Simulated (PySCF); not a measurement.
**Solver options tried on SrH**

The same problem is solved with other solver options, one edit a run.

The runs use PySCF 2.14.0; each script names its method and basis.

1 further run of the same task is left out (for a known fault of the program).

## (1) The starting structure

SrH: 2 atoms, charge 0, spin multiplicity 2.

Bond lengths: Sr1–H2 2.334 Å.

## (2) The run that the others are compared with

File input.py:

```python
from pyscf import gto, scf, mp

mol = gto.M(
    atom='Sr 0 0 0; H 0 0 2.334',
    basis='def2-svpd',
    ecp={'Sr': 'def2-svpd'},
    charge=0,
    spin=1,
    symmetry=True,
    verbose=3,
)
mf = scf.UHF(mol)
mf.kernel()
mp.MP2(mf).kernel()
mf.dip_moment()
print('orbital energies (hartree):', [e[max(0, n-3):n+3].round(4) for e, n in zip(mf.mo_energy, mol.nelec)])
```

On the command line:

```
> python input.py
```

Its log is not repeated here.

In short: E(SCF) = -30.887128 Eh, E(MP2) − E(SCF) = -0.08461 Eh, ⟨S²⟩ = 0.755, μ = 3.32 D (of the SCF density).

The bond length is a typed value, not an optimised one.

## (3) Cycle limit 200

Run 1 changes cycle limit: 50 → 200.

Edit input.py of step 2 so:

```diff
@@ -12,2 +12,3 @@
 mf = scf.UHF(mol)
+mf.max_cycle = 200
 mf.kernel()
```

On the command line:

```
> python input.py
```

Log:

```text
converged SCF energy = -30.8871275101699  <S^2> = 0.75471664  2S+1 = 2.0047111
E(UMP2) = -30.9717352266819  E_corr = -0.0846077165119851
E(SCS-UMP2) = -30.9711827010968  E_corr = -0.0840551909268818
Dipole moment(X, Y, Z, Debye):  0.00000,  0.00000, -3.32316
orbital energies (hartree): [array([-1.0991, -0.3205, -0.1939,  0.0044,  0.0044,  0.0284]), array([-1.1048, -1.0933, -0.2931,  0.0044,  0.0237,  0.0237])]
```

Run time: 0.85 s. Hardware: 1 thread, shared host.

Result: E(SCF) = -30.887128 Eh (no change), E(MP2) − E(SCF) = -0.08461 Eh, ⟨S²⟩ = 0.755, μ = 3.32 D (of the SCF density).

## (4) Convergence threshold 1e-16 hartree

Run 2 changes convergence threshold: default → 1e-16 hartree.

Edit input.py of step 2 so:

```diff
@@ -12,2 +12,3 @@
 mf = scf.UHF(mol)
+mf.conv_tol = 1e-16
 mf.kernel()
```

On the command line:

```
> python input.py
```

Log:

```text
converged SCF energy = -30.8871275101741  <S^2> = 0.75471681  2S+1 = 2.0047113
E(UMP2) = -30.9717352134738  E_corr = -0.0846077032997105
E(SCS-UMP2) = -30.9711826848549  E_corr = -0.0840551746807583
Dipole moment(X, Y, Z, Debye):  0.00000,  0.00000, -3.32317
orbital energies (hartree): [array([-1.0991, -0.3205, -0.1939,  0.0044,  0.0044,  0.0284]), array([-1.1048, -1.0933, -0.2931,  0.0044,  0.0237,  0.0237])]
```

Run time: 0.9 s. Hardware: 1 thread, shared host.

Outcome: E(SCF) = -30.887128 Eh (no change), E(MP2) − E(SCF) = -0.08461 Eh, ⟨S²⟩ = 0.755, μ = 3.32 D (of the SCF density).

## (5) Initial guess sap

Run 3 changes initial guess: minao → sap.

Edit input.py of step 2 so:

```diff
@@ -12,2 +12,3 @@
 mf = scf.UHF(mol)
+mf.init_guess = 'sap'
 mf.kernel()
```

On the command line:

```
> python input.py
```

Log:

```text
Found SAP basis sapgrasplarge

WARN: SAP basis coefficients must be equal or closeto total electronic charge: -39.0 !≃ 11
Check fails with value 28.0

converged SCF energy = -30.8871275101662  <S^2> = 0.75471675  2S+1 = 2.0047112
E(UMP2) = -30.9717351558617  E_corr = -0.0846076456955384
E(SCS-UMP2) = -30.9711826375793  E_corr = -0.0840551274131094
Dipole moment(X, Y, Z, Debye):  0.00000,  0.00000, -3.32312
orbital energies (hartree): [array([-1.0991, -0.3205, -0.1939,  0.0044,  0.0044,  0.0284]), array([-1.1048, -1.0933, -0.2931,  0.0044,  0.0237,  0.0237])]
```

It took 0.84 s on 1 thread, shared host.

This run: E(SCF) = -30.887128 Eh (no change), E(MP2) − E(SCF) = -0.08461 Eh, ⟨S²⟩ = 0.755, μ = 3.32 D (of the SCF density).

## (6) Initial guess mod_huckel

Run 4 changes initial guess: minao → mod_huckel.

Edit input.py of step 2 so:

```diff
@@ -12,2 +12,3 @@
 mf = scf.UHF(mol)
+mf.init_guess = 'mod_huckel'
 mf.kernel()
```

On the command line:

```
> python input.py
```

Log:

```text
converged SCF energy = -30.8871275101688  <S^2> = 0.75471749  2S+1 = 2.0047119
E(UMP2) = -30.9717352169836  E_corr = -0.0846077068148303
E(SCS-UMP2) = -30.9711826893488  E_corr = -0.0840551791800156
Dipole moment(X, Y, Z, Debye):  0.00000,  0.00000, -3.32314
orbital energies (hartree): [array([-1.0991, -0.3205, -0.1939,  0.0044,  0.0044,  0.0284]), array([-1.1048, -1.0933, -0.2931,  0.0044,  0.0237,  0.0237])]
```

Run time: 0.85 s. Hardware: 1 thread, shared host.

This run: E(SCF) = -30.887128 Eh (no change), E(MP2) − E(SCF) = -0.08461 Eh, ⟨S²⟩ = 0.755, μ = 3.32 D (of the SCF density).

## (7) Point-group symmetry off

Run 5 changes point-group symmetry: on → off.

Edit input.py of step 2 so:

```diff
@@ -8,3 +8,2 @@
     spin=1,
-    symmetry=True,
     verbose=3,
```

On the command line:

```
> python input.py
```

Log:

```text
WARN: HOMO 0.0353424514186096 >= LUMO 0.0353424514186096

converged SCF energy = -30.8871275101286  <S^2> = 0.75471635  2S+1 = 2.0047108
E(UMP2) = -30.9717351530559  E_corr = -0.0846076429272481
E(SCS-UMP2) = -30.9711826387535  E_corr = -0.0840551286249152
Dipole moment(X, Y, Z, Debye):  0.00000,  0.00000, -3.32310
orbital energies (hartree): [array([-1.0991, -0.3205, -0.1939,  0.0044,  0.0044,  0.0284]), array([-1.1048, -1.0933, -0.2931,  0.0044,  0.0237,  0.0237])]
```

It took 0.81 s on 1 thread, shared host.

Outcome: E(SCF) = -30.887128 Eh (no change), E(MP2) − E(SCF) = -0.08461 Eh, ⟨S²⟩ = 0.755, μ = 3.32 D (of the SCF density).

## (8) All runs together

```tsv
run	E(SCF) (hartree)	from base (eV)	SCF dipole (D)	after the SCF
base	-30.887128	0	3.32	MP2 correlation -2.302 eV
cycle limit 200	-30.887128	0.0000	3.32	MP2 correlation -2.302 eV
convergence threshold 1e-16 hartree	-30.887128	0.0000	3.32	MP2 correlation -2.302 eV
initial guess sap	-30.887128	0.0000	3.32	MP2 correlation -2.302 eV
initial guess mod_huckel	-30.887128	0.0000	3.32	MP2 correlation -2.302 eV
point-group symmetry off	-30.887128	0.0000	3.32	MP2 correlation -2.302 eV
```

Wall time on 1 thread, shared host, start-up included: base 0.88 s; cycle limit 200 0.85 s; convergence threshold 1e-16 hartree 0.9 s; initial guess sap 0.84 s; initial guess mod_huckel 0.85 s; point-group symmetry off 0.81 s.

No change of the SCF energy comes from cycle limit 200 or convergence threshold 1e-16 hartree or initial guess sap or initial guess mod_huckel or point-group symmetry off.
